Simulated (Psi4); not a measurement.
# SnS (SMILES [S][Sn]): HF/def2-TZVP (core potential)

What is the energy change on altering one bond length of SnS at HF/def2-TZVP (core potential)? 

The calculation is run with Psi4 1.11.

3 further runs of the same task are left out: 1 that didn't finish, 2 set aside as unsound or not needed.

## 1. Starting point

SnS has 2 atoms, charge 0, and is taken as a singlet. SMILES: `[S][Sn]`. The bond length is the measured one.

Bond lengths: S1–Sn2 2.209 Å.

## 2. Energy and gradient at HF/def2-TZVP (core potential)

The input, input.inp:

```
memory 1600 mb

molecule {
  S
  Sn 1 R2

  R2 = 2.209026
  units angstrom
  symmetry c1
  no_reorient
  no_com
}

set {
  basis         def2-TZVP
  puream        true
  e_convergence 1e-09
  d_convergence 1e-08
  scf_type      pk
}

energy_value, wavefunction = gradient("hf", return_wfn=True)
```

Started as:

```console
psi4 -n 1 input.inp input.out
```

input.out:

```text
[...]
    !!!  WARNING: ECP capability is in beta. Please check occupations closely.  !!!
[...]
  Running in c1 symmetry.
[...]
  Nuclear repulsion =   84.322401889267027
[...]
  Multiplicity = 1
[...]
  Nalpha       = 19
  Nbeta        = 19
[...]
    Number of basis functions: 87
[...]
 WARNING: Atomic UHF is not converging! Try casting from a smaller basis or call Rob at CCMST.
   -------------------------
[...]
   @RHF iter   1:  -610.81377330796875   -1.59691e+00   5.78686e-03 ADIIS/DIIS
[...]
   @RHF iter  12:  -610.93748332681105   -1.72804e-11   6.42275e-09 DIIS
[...]
    Orbital Energies [Eh]
    ---------------------
    Doubly Occupied:
       1A    -91.916458     2A     -8.920480     3A     -6.600894
       4A     -6.600092     5A     -6.600092     6A     -5.892447
       7A     -4.082296     8A     -4.082296     9A     -4.072565
      10A     -1.350401    11A     -1.350401    12A     -1.343601
      13A     -1.340306    14A     -1.340306    15A     -0.881376
      16A     -0.543049    17A     -0.354473    18A     -0.349283
      19A     -0.349283
[...]
  @RHF Final Energy:  -610.93748332681105
   => Energetics <=
    Nuclear Repulsion Energy =             84.3224018892670273
    One-Electron Energy =               -1094.5795700325629696
    Two-Electron Energy =                 399.3196848164849371
    Total Energy =                       -610.9374833268110478
[...]
 Multipole Moments:
 ------------------------------------------------------------------------------------
     Multipole            Electronic (a.u.)      Nuclear  (a.u.)        Total (a.u.)
 ------------------------------------------------------------------------------------
 L = 1.  Multiply by 2.5417464519 to convert [e a0] to [Debye]
 Dipole X            :         -0.0000001            0.0000000           -0.0000001
 Dipole Y            :         -0.0000003            0.0000000           -0.0000003
 Dipole Z            :         35.0399479          -33.3971580            1.6427899
 Magnitude           :                                                    1.6427899
[...]
  -Total Gradient:
     Atom            X                  Y                   Z
    ------   -----------------  -----------------  -----------------
       1        0.000000002640     0.000000003401    -0.011256186623
       2       -0.000000002640    -0.000000003401     0.011256186634
[...]
```

Wall time 17 s (1 thread of AMD EPYC 7R43 (Zen 3), shared host); peak memory 0.31 GiB.

## 3. The distorted shape

The input, calc.py:

```python
import psi4

psi4.set_memory('1600 MB')
psi4.set_num_threads(1)
psi4.set_output_file('output.dat', False)

molecule = psi4.geometry("""
S      0.000000     0.000000    -2.650874
Sn     0.000000     0.000000     2.209026
symmetry c1
""")

psi4.set_options({
    'puream': True,
    'e_convergence': 1e-09,
    'd_convergence': 1e-08,
    'scf_type': 'pk',
})

e, wfn = psi4.gradient('scf/def2-TZVP', return_wfn=True)
print('gradient / Eh bohr^-1')
print(e.np.round(6))
print(f'energy = {wfn.energy():.10f} Eh')
```

Started as:

```console
python calc.py
```

output.dat:

```text
[...]
    !!!  WARNING: ECP capability is in beta. Please check occupations closely.  !!!
[...]
  Running in c1 symmetry.
[...]
  Nuclear repulsion =   38.328026946200545
[...]
  Multiplicity = 1
[...]
  Nalpha       = 19
  Nbeta        = 19
[...]
    Number of basis functions: 87
[...]
 WARNING: Atomic UHF is not converging! Try casting from a smaller basis or call Rob at CCMST.
   -------------------------
[...]
   @RHF iter   1:  -610.09569299886505   -1.35332e+00   6.80462e-03 DIIS/ADIIS
[...]
   @RHF iter  41:  -610.58238080466970   -2.95586e-12   6.04411e-09 DIIS
[...]
    Orbital Energies [Eh]
    ---------------------
    Doubly Occupied:
       1A    -91.918290     2A     -8.915588     3A     -6.595099
       4A     -6.595099     5A     -6.593602     6A     -5.981960
       7A     -4.171229     8A     -4.165471     9A     -4.165471
      10A     -1.435407    11A     -1.433207    12A     -1.433207
      13A     -1.426624    14A     -1.426624    15A     -0.790943
      16A     -0.600348    17A     -0.307596    18A     -0.221879
      19A     -0.221879
[...]
  @RHF Final Energy:  -610.58238080466970
   => Energetics <=
    Nuclear Repulsion Energy =             38.3280269462005450
    One-Electron Energy =               -1001.0217680243956693
    Two-Electron Energy =                 352.1113602735254062
    Total Energy =                       -610.5823808046696968
[...]
 Multipole Moments:
 ------------------------------------------------------------------------------------
     Multipole            Electronic (a.u.)      Nuclear  (a.u.)        Total (a.u.)
 ------------------------------------------------------------------------------------
 L = 1.  Multiply by 2.5417464519 to convert [e a0] to [Debye]
 Dipole X            :          0.0000002            0.0000000            0.0000002
 Dipole Y            :         -0.0000022            0.0000000           -0.0000022
 Dipole Z            :         78.0982703          -73.4743947            4.6238756
 Magnitude           :                                                    4.6238756
[...]
  -Total Gradient:
     Atom            X                  Y                   Z
    ------   -----------------  -----------------  -----------------
       1       -0.000000031650     0.000000023273    -0.022733922566
       2        0.000000031650    -0.000000023273     0.022733922584
[...]
```

Standard output:

```text
gradient / Eh bohr^-1
[[-0.        0.       -0.022734]
 [ 0.       -0.        0.022734]]
energy = -610.5823808047 Eh
```

Wall time 11 s (1 thread of AMD EPYC 7R43 (Zen 3), shared host); peak memory 0.31 GiB.

## 4. Outcome

Level: HF/def2-TZVP (core potential).

```
                                                          quantity          value
                                         first shape: total energy  -610.93748 Eh
                                        first shape: dipole moment         4.18 D
                                          first shape: HOMO energy       -9.50 eV
                                          first shape: LUMO energy        0.08 eV
                                        first shape: HOMO–LUMO gap        9.58 eV
                             first shape: largest force on an atom     0.579 eV/Å
                                     distorted shape: total energy  -610.58238 Eh
                                    distorted shape: dipole moment        11.75 D
                                      distorted shape: HOMO energy       -6.04 eV
                                      distorted shape: LUMO energy       -3.06 eV
                                    distorted shape: HOMO–LUMO gap        2.98 eV
                         distorted shape: largest force on an atom     1.169 eV/Å
energy change with the S1–Sn2 bond stretched from 2.209 to 4.860 Å       9.663 eV
```

One bond (distorted shape) is far stretched, which a spin-restricted single reference describes badly; a broken-symmetry solution may lie lower. With the S1–Sn2 bond stretched from 2.209 to 4.860 Å the energy rises by 9.66 eV (223 kcal/mol). The first shape isn't relaxed at this level, so the change isn't measured from a minimum. A restricted reference can't describe the breaking bond well at this length. The largest force (first shape) is 0.58 eV/Å: the shape isn't a stationary point for this species at this level.
